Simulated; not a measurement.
# GaTePd3: from a guess to a relaxed structure

The task: take a trial cell of GaTePd3 to zero force and stress.

Method: DFT PBE, scalar-relativistic, plane waves, PAW.

## (1) The structure to begin with

It takes space group Pm-3m (No. 221, cubic). Conventional cell: a = 4.518 Å, b = 4.518 Å, c = 4.518 Å, α = 90.00°, β = 90.00°, γ = 90.00°. Around Ga (site symmetry m-3m) lie 6 Pd at 2.26 Å. Te (site symmetry m-3m) is surrounded by 12 Pd at 3.19 Å. Pd (site symmetry 4/mmm) has 2 Ga at 2.26 Å and 4 Te at 3.19 Å and 8 Pd at 3.19 Å as nearest neighbours.

As a file:

```
Ga Te Pd
1.0
     4.51762    0.00000    0.00000
     0.00000    4.51762    0.00000
     0.00000    0.00000    4.51762
Ga Te Pd
1 1 3
Direct
  0.00000 0.00000 0.00000
  0.50000 0.50000 0.50000
  0.00000 0.50000 0.00000
  0.00000 0.00000 0.50000
  0.50000 0.00000 0.00000
```

Recipe of the guess: species swapped into a database cell of BaCeO3 (Pm-3m, No. 221), with Te on the Ba sites, Ga on the Ce sites and Pd on the O sites. The dimensions are guesses.

## (2) Probe: one point on a coarse mesh

input.yaml reads:

```yaml
crystal:
  lattice:
    - [4.51761809, 0.0, 0.0]
    - [0.0, 4.51761809, 0.0]
    - [0.0, 0.0, 4.51761809]
  atoms:
    - { symbol: Ga, position: [0.0, 0.0, 0.0] }
    - { symbol: Te, position: [0.5, 0.5, 0.5] }
    - { symbol: Pd, position: [0.0, 0.5, 0.0] }
    - { symbol: Pd, position: [0.0, 0.0, 0.5] }
    - { symbol: Pd, position: [0.5, 0.0, 0.0] }
basis:
  ecutwfc: 420
kpoints:
  mp_grid: { grid: [4, 4, 4] }
hamiltonian:
  xc: pbe
scf:
  occupations: { method: gaussian, width: 0.1 }
  lower_state_search: "off"
output:
  forces: true
  stress: true
  eigenvalues: true
```

Command:

```
$ dft run input.yaml --threads 1 --pin off --max-ram 2560MiB --backend cpu --events-out ev --progress --plain --runs-dir out
```

Log, cut to the lines that bear on the results:

```text
[...]
SCF converged after 8 iterations
Free energy (F): -31680.913127 eV
[...]
E sigma→0 (E₀):  -31680.902443 eV
Entropy (-TS):   -0.021367 eV (-4.273 meV/atom)
Fermi energy:    14.733073 eV
[...]
--- Forces (eV/Å), atoms counted from 1 ---
  atom   1  Ga    -0.00000000     0.00000000     0.00000000
  atom   2  Te     0.00000000    -0.00000000     0.00000000
  atom   3  Pd     0.00000000    -0.00000000    -0.00000000
  atom   4  Pd     0.00000000     0.00000000     0.00000000
  atom   5  Pd     0.00000000    -0.00000000     0.00000000
[...]
--- Stress (GPa, compression-positive) ---
       11.848064       0.000000       0.000000
        0.000000      11.848064       0.000000
        0.000000       0.000000      11.848064
  P = ⅓ Tr σ = 11.8481 GPa (118.481 kbar)
--- Band table (eV; the first three rows and the last of 10) ---
[...]
```

Wall time 3.9 s (1 thread of Intel Xeon Platinum 8259CL at 2.50GHz (Skylake/Cascade Lake), shared host); peak memory 0.43 GiB.

Read-out: pressure 11.8 GPa, largest force 0.00 eV/Å, gap on this mesh none (metal). A guess like this is first relaxed loosely on the coarse mesh.

## (3) A loose first relaxation

input.yaml, as its differences from that of step 2:

```diff
@@ -24 +24,6 @@
   eigenvalues: true
+relax:
+  adjacent_minimum: "off"
+  f_tol: 0.04
+  max_steps: 70
+  cell: { stress_tol: 0.4 }
```

Command:

```
$ dft run input.yaml --threads 1 --pin off --max-ram 2560MiB --backend cpu --events-out ev --progress --plain --runs-dir out
```

Log:

```text
Warning: RAYON_NUM_THREADS=1 ignored (pool sized by the plan → 1); use --threads N
Engine: dft, x86_64-unknown-linux-gnu
Pseudopotentials: kind: paw
Pseudopotential: Ga, paw, valence charge 13, recommended cutoff 420 eV (normal), Ga.paw
Pseudopotential: Te, paw, valence charge 16, recommended cutoff 420 eV (normal), Te.paw
Pseudopotential: Pd, paw, valence charge 18, recommended cutoff 420 eV (normal), Pd.paw
Functional definition: PBE
  parameter kappa = 0.804
  parameter beta = 0.06672455060314922
  exchange = pbe_x(kappa = kappa, mu = beta*pi^2/3)
  correlation = pbe_c(beta = beta)
Crystal: 5 atoms, lattice volume = 92.199 Å³
Basis set: ecut = 420 eV, 1791 PW (Γ), exchange–correlation on 64×64×64 points (8 copies of the dense FFT grid, shifted against one another)
Bands: 50, of which v1, the nominal top of the filled ones, is band 42 counted from 1 (41 counted from 0)
Symmetry: 48 space group operations
Space group: Pm-3m (ITA 221), of the structure as read, at distance tolerance 4.5e-5 Å
k-points: 10 of 64
Non-local potential: Ga, projectors of the file, l = 0: 2, l = 1: 2, l = 2: 3, l = 3: 1
Non-local potential: Te, projectors of the file, l = 0: 2, l = 1: 2, l = 2: 2, l = 3: 2
Non-local potential: Pd, projectors of the file, l = 0: 2, l = 1: 2, l = 2: 2, l = 3: 1
PAW form: soft (Blöchl's): semilocal exchange-correlation on the pseudo side does not see the compensation charge
PAW one-centre angular grid: Ga, 590 points (default); XC on 64 Gauss nodes
PAW one-centre angular grid: Te, 590 points (default); XC on 64 Gauss nodes
PAW one-centre angular grid: Pd, 590 points (default); XC on 64 Gauss nodes
Initial density: superposition of atomic densities (neutral atoms: chi_scale 0, normalization atom), corrected by the library's trained network
Initial wavefunctions: pseudopotential atomic-orbital guess
Functional: x = pbe(κ = 0.804, μ = 0.2195149727645171), c = pbe(β = 0.06672455060314922)
SCF iter   1: F=—  HF=-31680.930000 eV  |F-HF|=—  |Δ(HF+E_count)|=         —  Δρ=6.31e-3  dr2=7.93e-2  ethr=1.77e-3  ⟨swp⟩=7.3  Hψ=1932  notcnv=0  defer=4
preconditioner: auto → Kerker (q_TF=auto, 2.681 Å⁻¹)  [metal: Δε(μ)=0.080 eV  Ē_g=10.546 eV  σ=0.100 eV  W_gap=0.42  n_scr=26 (ndim 8)  ℏωp=27.1 eV  f_vac=0.000  D(μ)=3.61/eV (n_scr^D=26)]
SCF iter   2: F=—  HF=-31680.920917 eV  |F-HF|=—  |Δ(HF+E_count)|=   9.08e-3  Δρ=3.81e-3  dr2=3.58e-2  ethr=9.55e-5  ⟨swp⟩=1.2  Hψ=582  notcnv=0  defer=6
SCF iter   3: F=—  HF=-31680.913472 eV  |F-HF|=—  |Δ(HF+E_count)|=   7.45e-3  Δρ=9.95e-4  dr2=1.40e-3  ethr=4.31e-5  ⟨swp⟩=1.6  Hψ=483  notcnv=0  defer=6
SCF iter   4: F=—  HF=-31680.913157 eV  |F-HF|=—  |Δ(HF+E_count)|=   3.15e-4  Δρ=4.31e-4  dr2=5.31e-5  ethr=1.69e-6  ⟨swp⟩=2.1  Hψ=712  notcnv=0  defer=6
SCF iter   5: F=—  HF=-31680.913096 eV  |F-HF|=—  |Δ(HF+E_count)|=   6.14e-5  Δρ=1.88e-4  dr2=1.74e-5  ethr=6.40e-8  ⟨swp⟩=2.1  Hψ=691  notcnv=0  defer=6
SCF iter   6: F=—  HF=-31680.913127 eV  |F-HF|=—  |Δ(HF+E_count)|=   3.07e-5  Δρ=4.19e-5  dr2=2.36e-6  ethr=2.10e-8  ⟨swp⟩=2.0  Hψ=624  notcnv=0  defer=6
SCF iter   7: F=—  HF=-31680.913127 eV  |F-HF|=—  |Δ(HF+E_count)|=   2.39e-7  Δρ=1.10e-5  dr2=1.89e-7  ethr=2.84e-9  ⟨swp⟩=2.0  Hψ=707  notcnv=0  defer=6
SCF iter   8: F=-31680.913127 eV  HF=-31680.913127 eV  |F-HF|=2.77e-9  |Δ(HF+E_count)|=   1.52e-8  Δρ=2.93e-6  dr2=1.10e-8  ethr=1.20e-10  ⟨swp⟩=10.3  Hψ=2041  notcnv=0
SCF 1 converged in 8 iterations: F = -31680.913127 eV  dr2 = 1.10e-8
relax step   1: F+E_penalty+E_count = -31680.91312659 eV  Δ(F+E_penalty+E_count) = +0.000e0 eV  max|allowed force component| = 2.406e-29 eV/Å  Δτ_max = 0.0000 Å  P = +11.848 GPa  Ω = 92.199 Å³  (8 SCF iters, dr2 threshold 1.00e-7 eV, accepted)
Crystal: 5 atoms, lattice volume = 101.709 Å³
Basis set: ecut = 420 eV, 1935 PW (Γ), exchange–correlation on 64×64×64 points (8 copies of the dense FFT grid, shifted against one another)
Initial density: handed on by an earlier stage of this run
Initial wavefunctions: those handed on with the density
iter 1 solved again at ethr=1.90e-4 eV; its pass at ethr=3.10e-3 eV (dr2=1.58e-1 eV) is discarded
SCF iter   1: F=—  HF=-31681.277945 eV  |F-HF|=—  |Δ(HF+E_count)|=         —  Δρ=1.02e-2  dr2=1.64e-1  ethr=1.90e-4  ⟨swp⟩=2.1  Hψ=2473  notcnv=0
preconditioner: auto → Kerker (q_TF=auto, 2.637 Å⁻¹)  [metal: Δε(μ)=0.089 eV  Ē_g=9.879 eV  σ=0.100 eV  W_gap=0.47  n_scr=26 (ndim 8)  ℏωp=25.8 eV  f_vac=0.000  D(μ)=3.49/eV (n_scr^D=26)]
SCF iter   2: F=—  HF=-31681.250971 eV  |F-HF|=—  |Δ(HF+E_count)|=   2.70e-2  Δρ=5.59e-3  dr2=4.97e-2  ethr=1.90e-4  ⟨swp⟩=1.3  Hψ=503  notcnv=0
SCF iter   3: F=—  HF=-31681.242530 eV  |F-HF|=—  |Δ(HF+E_count)|=   8.44e-3  Δρ=1.90e-3  dr2=5.03e-3  ethr=5.99e-5  ⟨swp⟩=2.0  Hψ=679  notcnv=0
SCF iter   4: F=—  HF=-31681.240678 eV  |F-HF|=—  |Δ(HF+E_count)|=   1.85e-3  Δρ=7.94e-4  dr2=7.45e-4  ethr=6.06e-6  ⟨swp⟩=2.0  Hψ=786  notcnv=0
SCF iter   5: F=—  HF=-31681.240532 eV  |F-HF|=—  |Δ(HF+E_count)|=   1.46e-4  Δρ=2.24e-4  dr2=8.13e-5  ethr=8.97e-7  ⟨swp⟩=2.2  Hψ=758  notcnv=0
SCF iter   6: F=—  HF=-31681.240464 eV  |F-HF|=—  |Δ(HF+E_count)|=   6.82e-5  Δρ=9.68e-5  dr2=1.16e-5  ethr=9.80e-8  ⟨swp⟩=2.0  Hψ=745  notcnv=0
SCF iter   7: F=-31681.240462 eV  HF=-31681.240462 eV  |F-HF|=2.76e-8  |Δ(HF+E_count)|=   2.01e-6  Δρ=1.30e-5  dr2=1.75e-7  ethr=6.02e-10  ⟨swp⟩=8.9  Hψ=2622  notcnv=0
SCF 2 converged in 7 iterations: F = -31681.240462 eV  dr2 = 1.75e-7
relax step   2: F+E_penalty+E_count = -31681.24046165 eV  Δ(F+E_penalty+E_count) = -3.273e-1 eV  max|allowed force component| = 1.291e-29 eV/Å  Δτ_max = 0.0000 Å  P = +0.382 GPa  Ω = 101.709 Å³  energy of the carried Pulay correction = -3.461e-3 eV  (7 SCF iters, dr2 threshold 5.00e-7 eV, accepted)
Initial wavefunctions: pseudopotential atomic-orbital guess (no wavefunctions were taken with the density)
iter 1 solved again at ethr=4.56e-8 eV; its pass at ethr=3.10e-3 eV (dr2=3.79e-5 eV) is discarded
SCF iter   1: F=—  HF=-31681.240588 eV  |F-HF|=—  |Δ(HF+E_count)|=         —  Δρ=7.10e-4  dr2=1.35e-5  ethr=4.56e-8  ⟨swp⟩=3.4  Hψ=3278  notcnv=0
preconditioner: auto → Kerker (q_TF=auto, 2.637 Å⁻¹)  [metal: Δε(μ)=0.017 eV  Ē_g=9.896 eV  σ=0.100 eV  W_gap=0.10  n_scr=26 (ndim 8)  ℏωp=25.8 eV  f_vac=0.000  D(μ)=4.26/eV (n_scr^D=32)]
SCF iter   2: F=—  HF=-31681.242661 eV  |F-HF|=—  |Δ(HF+E_count)|=   2.07e-3  Δρ=3.63e-4  dr2=4.47e-6  ethr=1.62e-8  ⟨swp⟩=2.0  Hψ=700  notcnv=0
SCF iter   3: F=—  HF=-31681.243374 eV  |F-HF|=—  |Δ(HF+E_count)|=   7.13e-4  Δρ=4.19e-5  dr2=1.13e-7  ethr=5.39e-9  ⟨swp⟩=2.1  Hψ=705  notcnv=0
SCF iter   4: F=—  HF=-31681.243382 eV  |F-HF|=—  |Δ(HF+E_count)|=   8.50e-6  Δρ=7.67e-6  dr2=5.65e-8  ethr=1.37e-10  ⟨swp⟩=2.0  Hψ=729  notcnv=0
SCF iter   5: F=—  HF=-31681.243382 eV  |F-HF|=—  |Δ(HF+E_count)|=   8.23e-9  Δρ=2.66e-6  dr2=1.13e-8  ethr=6.81e-11  ⟨swp⟩=2.2  Hψ=700  notcnv=0
SCF iter   6: F=-31681.243382 eV  HF=-31681.243382 eV  |F-HF|=4.47e-10  |Δ(HF+E_count)|=  4.91e-10  Δρ=1.04e-6  dr2=1.66e-9  ethr=3.86e-12  ⟨swp⟩=5.6  Hψ=1771  notcnv=0
SCF 3 converged in 6 iterations: F = -31681.243382 eV  dr2 = 1.66e-9
relax step   3: F+E_penalty+E_count = -31681.24338229 eV  Δ(F+E_penalty+E_count) = -2.921e-3 eV  max|allowed force component| = 1.224e-29 eV/Å  Δτ_max = 0.0000 Å  P = +0.379 GPa  Ω = 101.709 Å³  stress off target by 3.79e-1 GPa  SCF on the basis re-selected at this cell (its energy is not comparable with the rows above)  (6 SCF iters)
basis re-selected at this cell: Δ(F+E_penalty+E_count) = -2.921e-3 eV, ΔP = -0.003 GPa vs the last step (what re-selecting the basis moved, of the pressure what is left beyond the Pulay correction that the steps carried, after the strain that the cell walked since its last selection, with what the two solves' SCF thresholds leave and, on support functions, any second-order correction that the steps lacked; it is no measure of the basis error at this ecutwfc). This SCF's stress stands 3.79e-1 GPa from its target on what of the cell is left free (relax.cell.stress_tol is 4.00e-1 GPa) and its largest allowed force component is 1.22e-29 eV/Å (relax.f_tol is 4.00e-2 eV/Å): within both
SCF converged after 6 iterations
Free energy (F): -31681.243382 eV
Harris-Foulkes:  -31681.243382 eV  (|F-HF|=4.47e-10)
Internal energy: -31681.222061 eV  (E = F + TS)
E sigma→0 (E₀):  -31681.232722 eV
Entropy (-TS):   -0.021321 eV (-4.264 meV/atom)
Fermi energy:    12.804626 eV
--- Per-component energies (eV) ---
  E_band       = -962.853801
  E_kinetic    = 1840.333425
  E_local      = -10111.006016  (includes V_loc(G=0)·N_el)
  E_nonlocal   = 768.434473
  E_hartree    = 4556.249369
  E_xc         = -697.940050
  E_vxc        = -794.599520  (∫ρ·V_xc dr)
  E_paw        = -17902.053787  (= ΣΔE_a)
  E_vpaw       = -1778.515070  (= ΣTr[D̂ρ^β])
  E_aug_tail   = 0.000389  (compensation charges beyond the density's cutoff)
  E_ewald      = -10135.239864
  E_smearing   = -0.021321  (= −TS)
  E_closure    = 0.000000  (closes the sum)
  Σ components = -31681.243382   (vs F -31681.243382, Δ=0.00e0)
--- Forces (eV/Å), atoms counted from 1 ---
  atom   1  Ga    -0.00000000    -0.00000000    -0.00000000
  atom   2  Te    -0.00000000     0.00000000     0.00000000
  atom   3  Pd     0.00000000    -0.00000000    -0.00000000
  atom   4  Pd     0.00000000    -0.00000000    -0.00000000
  atom   5  Pd    -0.00000000     0.00000000     0.00000000
  max |Σ_I F_I| component: 7.43e-30 eV/Å
--- Stress (GPa, compression-positive) ---
        0.378803      -0.000000      -0.000000
       -0.000000       0.378803       0.000000
       -0.000000       0.000000       0.378803
  P = ⅓ Tr σ = 0.3788 GPa (3.788 kbar)
--- Band table (eV; the first three rows and the last of 10) ---
  k-point 0: bands = ["-70.9215", "-70.9175", "-70.9175", "-36.9951", "-36.9951", "-36.9951", "-36.5429", "-36.5429", "-36.5429", "-36.5391", "-36.5391", "-36.5391", "-24.3899", "-24.3899", "-24.3885", "-24.3885", "-24.3885", "-1.7699", "-1.7699", "-1.5837", "-1.5837", "-1.5837", "1.5162", "4.4771", "9.6481", "9.6481", "9.6481", "10.1239", "10.1239", "10.5887", "10.5887", "10.5887", "11.0232", "11.0232", "11.1391", "11.1391", "11.1391", "11.3462", "11.7171", "11.7171", "11.7171", "11.9755", "14.5856", "14.5856", "14.5856", "16.6048", "16.6048", "20.5497", "21.2362", "21.2362"]
  k-point 1: bands = ["-70.9210", "-70.9180", "-70.9175", "-36.9961", "-36.9949", "-36.9949", "-36.5434", "-36.5425", "-36.5425", "-36.5398", "-36.5398", "-36.5392", "-24.3899", "-24.3897", "-24.3885", "-24.3885", "-24.3885", "-1.7696", "-1.7211", "-1.5834", "-1.5746", "-1.5746", "1.6840", "4.6518", "8.9694", "9.6076", "9.6076", "9.7082", "10.0426", "10.1040", "10.1040", "10.3685", "10.6944", "11.0232", "11.0591", "11.1934", "11.1934", "11.7174", "11.7992", "12.1456", "12.2463", "12.2463", "14.2898", "14.8555", "14.8555", "16.8034", "18.2939", "19.3621", "20.2877", "20.2877"]
  k-point 2: bands = ["-70.9202", "-70.9188", "-70.9175", "-36.9971", "-36.9947", "-36.9947", "-36.5439", "-36.5415", "-36.5415", "-36.5410", "-36.5410", "-36.5393", "-24.3899", "-24.3896", "-24.3885", "-24.3885", "-24.3885", "-1.7693", "-1.6726", "-1.5830", "-1.5654", "-1.5654", "1.8748", "4.8403", "8.4742", "8.9970", "9.5239", "9.5239", "9.7761", "9.9392", "9.9392", "10.7583", "10.9109", "10.9355", "10.9355", "10.9714", "10.9813", "11.5205", "11.7178", "12.0372", "13.0706", "13.0706", "14.5075", "14.7503", "14.7503", "17.4013", "17.8326", "20.5151", "20.5151", "20.7833"]
  k-point 9: bands = ["-70.9188", "-70.9188", "-70.9188", "-37.0299", "-36.9806", "-36.9806", "-36.5563", "-36.5563", "-36.5563", "-36.5269", "-36.5269", "-36.5269", "-24.3894", "-24.3894", "-24.3886", "-24.3886", "-24.3886", "-1.6145", "-1.6145", "-1.5472", "-1.5472", "-1.5472", "2.1009", "7.1715", "8.0149", "8.0149", "8.0149", "9.8727", "9.8727", "9.8727", "10.3932", "10.3932", "10.3932", "10.5101", "10.5101", "10.5101", "11.0440", "11.3931", "11.3931", "11.7792", "11.7792", "11.7792", "14.1015", "14.1015", "14.1015", "19.9030", "19.9030", "19.9030", "23.8326", "24.6604"]
--- Relaxed structure (2 steps of the walk, 2 accepted, 1 SCFs on fresh bases) ---
  F+E_penalty+E_count = -31681.24338229 eV   max|allowed force component| = 1.224e-29 eV/Å   (the final SCF, on the basis selected at the relaxed cell)
  cell:  # Å, volume = 101.7094 Å³
    - [4.667888000460566, 9.950638046000717e-34, -5.135813185032629e-34]
    - [9.950638046000717e-34, 4.667888000460566, 0.0]
    - [-5.135813185032629e-34, 0.0, 4.667888000460566]
  atoms:
    - { symbol: Ga, position: [8.526307031797972e-36, -2.1315767579494923e-36, 1.687498266710015e-36] }
    - { symbol: Te, position: [0.5, 0.5, 0.5] }
    - { symbol: Pd, position: [3.197365136924224e-36, 0.5, 7.993412842310597e-37] }
    - { symbol: Pd, position: [1.0302620996755882e-35, -1.0124989600260089e-35, 0.5] }
    - { symbol: Pd, position: [0.5, -5.6842046878652966e-36, 7.99341284231056e-37] }
```

Run time: 13 s. Hardware: 1 thread of Intel Xeon Platinum 8259CL at 2.50GHz (Skylake/Cascade Lake), shared host; peak memory 0.46 GiB.

Relaxation path:

```
step  energy from step 1 (eV/cell)  largest force component (eV/Å)  pressure (GPa)  volume (Å³)
   1                        0.0000                          0.0000           11.85        92.20
   2                       -0.3273                          0.0000            0.38       101.71
   3                       -0.3303                          0.0000            0.38       101.71
```

Step 1 is the start. Step 3 repeats the geometry before it on a plane-wave basis chosen anew for that cell, so its energy need not be comparable with the rows above.

|  | before | after | change |
| --- | --- | --- | --- |
| a (Å) | 4.518 | 4.668 | +3.3 % |
| b (Å) | 4.518 | 4.668 | +3.3 % |
| c (Å) | 4.518 | 4.668 | +3.3 % |
| volume (Å³/atom) | 18.44 | 20.34 | +10.3 % |
| shortest distance (Å) | 2.259 | 2.334 | +3.3 % |
| space group (0.01 Å) | Pm-3m | Pm-3m | same |

The run keeps the 48 symmetry operations of the start, so it could not have lowered the symmetry.

## (4) Spin check on a coarse mesh

input.yaml reads:

```yaml
crystal:
  lattice:
    - [4.6678880005, 0.0, 0.0]
    - [0.0, 4.6678880005, 0.0]
    - [0.0, 0.0, 4.6678880005]
  atoms:
    - { symbol: Ga, position: [0.0, 0.0, 0.0] }
    - { symbol: Te, position: [0.5, 0.5, 0.5] }
    - { symbol: Pd, position: [0.0, 0.5, 0.0], spin: 1.0 }
    - { symbol: Pd, position: [0.0, 0.0, 0.5], spin: 1.0 }
    - { symbol: Pd, position: [0.5, 0.0, 0.0], spin: 1.0 }
basis:
  ecutwfc: 420
kpoints:
  mp_grid: { grid: [4, 4, 4] }
hamiltonian:
  xc: pbe
scf:
  occupations: { method: gaussian, width: 0.1 }
  lower_state_search: "off"
output:
  forces: true
  stress: true
  eigenvalues: true
  populations: true
magnetization:
  spin_polarized: true
```

Command:

```
$ dft run input.yaml --threads 1 --pin off --max-ram 2560MiB --backend cpu --events-out ev --progress --plain --runs-dir out
```

Log, cut to the lines that bear on the results:

```text
[...]
SCF converged after 15 iterations
Magnetization: -0.0000 μB (41.5000 up, 41.5000 down)
Absolute magnetization: 0.0000 μB (∫|ρ↑−ρ↓|, with the PAW one-centre terms)
Spin contamination: 0.0000 ħ² per cell (⟨S²⟩ above its minimum at these occupations)
Per-site moments (μB) at R_I (Å): [(-1.957821964976276e-6, 0.9627519001031248), (2.3296461688948076e-6, 1.3615367943263066), (2.475048265714591e-7, 0.9627519001031248), (2.4750482660234175e-7, 0.9627519001031248), (2.4750482667625495e-7, 0.9627519001031248)]
Free energy (F): -31681.243382 eV
[...]
E sigma→0 (E₀):  -31681.232722 eV
Entropy (-TS):   -0.021321 eV (-4.264 meV/atom)
Fermi energy:    12.804621 eV
[...]
--- Forces (eV/Å), atoms counted from 1 ---
  atom   1  Ga    -0.00000000     0.00000000     0.00000000
  atom   2  Te     0.00000000    -0.00000000     0.00000000
  atom   3  Pd     0.00000000    -0.00000000     0.00000000
  atom   4  Pd     0.00000000     0.00000000    -0.00000000
  atom   5  Pd    -0.00000000    -0.00000000     0.00000000
[...]
--- Stress (GPa, compression-positive) ---
        0.378814       0.000000      -0.000000
        0.000000       0.378814       0.000000
        0.000000      -0.000000       0.378814
  P = ⅓ Tr σ = 0.3788 GPa (3.788 kbar)
--- Band table (eV; the first three rows and the last of 20) ---
[...]
--- Löwdin populations: 5 sites ---
  site symbol       q [e]    m [muB]
     0     Ga     14.3496    -0.0000
     1     Te     16.1053     0.0000
     2     Pd     17.3954    -0.0000
     3     Pd     17.3954    -0.0000
     4     Pd     17.3954    -0.0000
  spilling = 0.004324 (of n_electrons = 83.000000)
```

Run time: 11 s. Hardware: 1 thread of Intel Xeon Platinum 8259CL at 2.50GHz (Skylake/Cascade Lake), shared host; peak memory 0.47 GiB.

Site by site:

| atom | Löwdin electrons |
| --- | --- |
| Ga1 | 14.35 |
| Te2 | 16.11 |
| Pd3 | 17.40 |
| Pd4 | 17.40 |
| Pd5 | 17.40 |

The Löwdin counts miss 0.36 of the 83 electrons, which the atomic orbitals do not span, so they are no charges.

The same cell is solved with trial moments on Pd. The largest site moment that stays is 0.00 μB and the cell's total 0.00 μB. The workflow keeps spin only above 0.25 μB on a site, so the next run goes without spin.

(Continued in part 2 of 2.)
